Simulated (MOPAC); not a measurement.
# MNDO run of SiBr4 (tetrabromosilane)

What is the vertical ionisation energy of SiBr4 (tetrabromosilane) at MNDO? 

Program for the calculation: MOPAC 23.2.5.

3 further runs of the same task are left out: 3 set aside as unsound or not needed.

### Step 1. The system as given

SiBr4 has 5 atoms, charge 0, and is taken as a singlet. As SMILES, `Br[Si](Br)(Br)Br`. Geometry: optimised at MNDO.

Bond lengths: Br1–Si2 2.190 Å, Si2–Br3 2.190 Å, Si2–Br4 2.190 Å, Si2–Br5 2.190 Å. Angles: Br1–Si2–Br3 109.5°, Br1–Si2–Br4 109.5°, Br1–Si2–Br5 109.5°, Br3–Si2–Br4 109.5°, Br3–Si2–Br5 109.5°, Br4–Si2–Br5 109.5°.

### Step 2. The harmonic vibrations at MNDO

File job.mop:

```
force thermo(200,600,200) singlet mndo aux(precision=6) threads=1
frequencies of Br4Si
Br[Si](Br)(Br)Br
Br    -1.197398 +1     0.107267 +1     1.822950 +1
Si     0.008711 +1    -0.003020 +1    -0.001677 +1
Br     1.838441 +1    -1.137328 +1     0.400362 +1
Br    -1.139179 +1    -1.002756 +1    -1.576169 +1
Br     0.532998 +1     2.020793 +1    -0.653975 +1
```

Launch:

```console
$ mopac job.mop
```

job.out:

```text
MOPAC v23.2.5
MNDO CALCULATION RESULTS
[...]
           Empirical Formula: Br4 Si  =     5 atoms
      MOLECULAR POINT GROUP   :   Td
[...]
 DIPOLE           X         Y         Z       TOTAL
 POINT-CHG.    -0.000     0.000     0.000     0.000
 HYBRID        -0.000     0.000     0.000     0.000
 SUM           -0.000     0.000     0.000     0.000
          GRADIENT NORM =   0.01678
[...]
          ZERO POINT ENERGY       3.242 KCAL/MOL
[...]
 FREQUENCY            70.23         Si2 -- Br5         +25.0% ( 40.2%)      0.0%
[...]
 FREQUENCY           113.78         Br1 -- Si2         +30.9% (135.1%)      0.2%
[...]
 FREQUENCY           247.59         Br1 -- Si2         +25.0% ( 47.8%)    100.0%
[...]
 FREQUENCY           512.83         Si2 -- Br5         +29.4% ( 94.2%)     93.1%
[...]
   TEMP. (K)   PARTITION FUNCTION   H.O.F.    ENTHALPY  HEAT CAPACITY ENTROPY
                                   KCAL/MOL   CAL/MOLE    CAL/K/MOL  CAL/K/MOL
 298.00  VIB.     0.2988D+03                  3038.8687    15.1800    21.5243
         ROT.     0.2078D+06                   888.2803     2.9808    27.3130
         INT.     0.6210D+08                  3927.1490    18.1608    48.8373
         TRA.     0.6268D+28                  1480.4672     4.9680    43.4304
         TOT.                      -50.388    5407.6162    23.1288    92.2677
 200.00  VIB.     0.4723D+02                  1637.2525    13.1994    15.8472
         ROT.     0.1143D+06                   596.1613     2.9808    26.1243
[...]
           FORCE CONSTANT IN CARTESIAN COORDINATES (Millidynes/A)
    ATOM   CHEMICAL       X               Y               Z
   NUMBER   SYMBOL  FORCE CONSTANT  FORCE CONSTANT  FORCE CONSTANT
      1      Br        2.642758        0.149785        0.149785
      2      Si        3.579818        3.579818        3.579818
      3      Br        0.426719        2.365824        0.149785
      4      Br        0.426640        0.703786        1.811901
      5      Br        0.426986        0.703708        1.811633
[...]
 * JOB ENDED NORMALLY *
[...]
```

Run time: 0.04 s. Hardware: 1 thread of Intel Xeon 6975P-C (Granite Rapids), shared host.

### Step 3. The doublet cation: the energy at MNDO

File run.mop:

```
MNDO DOUBLET CHARGE=1 DISP 1SCF AUX(PRECISION=9) THREADS=1


Br    -1.197398 +1     0.107267 +1     1.822950 +1
Si     0.008711 +1    -0.003020 +1    -0.001677 +1
Br     1.838441 +1    -1.137328 +1     0.400362 +1
Br    -1.139179 +1    -1.002756 +1    -1.576169 +1
Br     0.532998 +1     2.020793 +1    -0.653975 +1
```

Launch:

```console
$ mopac run.mop
```

run.out:

```text
MOPAC v23.2.5
MNDO CALCULATION RESULTS
[...]
           Empirical Formula: Br4 Si  =     5 atoms
      MOLECULAR POINT GROUP   :   Td
[...]
     SCF FIELD WAS ACHIEVED
[...]
                              SUM =        224.09321 KCAL/MOL = FINAL HEAT OF FORMATION
          TOTAL ENERGY            =      -1469.18525 EV
          ELECTRONIC ENERGY       =      -3265.54602 EV
          CORE-CORE REPULSION     =       1796.36077 EV
          COSMO AREA              =        164.49 SQUARE ANGSTROMS
          COSMO VOLUME            =        167.92 CUBIC ANGSTROMS
          IONIZATION POTENTIAL    =         16.973389 EV
          ALPHA SOMO LUMO (EV)    =        -16.973 -8.736
          BETA  SOMO LUMO (EV)    =        -16.976-11.053
          NO. OF ALPHA ELECTRONS  =         16
          NO. OF BETA  ELECTRONS  =         15
          MOLECULAR WEIGHT        =        347.7015         POINT GROUP:  Td
[...]
                             CARTESIAN COORDINATES
   1   Br       -1.197398000     0.107267000     1.822950000
   2   Si        0.008711000    -0.003020000    -0.001677000
   3   Br        1.838441000    -1.137328000     0.400362000
   4   Br       -1.139179000    -1.002756000    -1.576169000
   5   Br        0.532998000     2.020793000    -0.653975000
           Empirical Formula: Br4 Si  =     5 atoms
      MOLECULAR POINT GROUP   :   Td
[...]
              NET ATOMIC CHARGES AND DIPOLE CONTRIBUTIONS
  ATOM NO.   TYPE          CHARGE      No. of ELECS.   s-Pop       p-Pop
    1         Br          -0.139726        7.1397     1.99421     5.14552
    2         Si           1.061086        2.9389     1.16084     1.77808
    3         Br          -0.134206        7.1342     1.99425     5.13996
    4         Br          -0.130822        7.1308     1.99427     5.13655
    5         Br           0.343669        6.6563     1.99412     4.66221
 DIPOLE           X         Y         Z       TOTAL
 POINT-CHG.     1.217     4.626    -1.571     5.035
 HYBRID         0.106     0.384    -0.148     0.425
 SUM            1.323     5.010    -1.719     5.460
[...]
                    (S**2)  =    0.755132
[...]
 * JOB ENDED NORMALLY *
[...]
```

Run time: 0.02 s. Hardware: 1 thread of Intel Xeon 6975P-C (Granite Rapids), shared host.

### Step 4. Results

Level: MNDO.

```
                                          quantity           value
                    run 2, MNDO: heat of formation  -50.4 kcal/mol
                      doublet cation: total energy    -53.99156 Eh
        doublet cation: HOMO energy (over α and β)       -16.97 eV
                 doublet cation: heat of formation  224.1 kcal/mol
                              doublet cation: ⟨S²⟩           0.755
vertical ionisation energy (to the doublet cation)       11.903 eV
```

**Reading.** The vertical ionisation energy comes to 11.90 eV (274 kcal/mol).
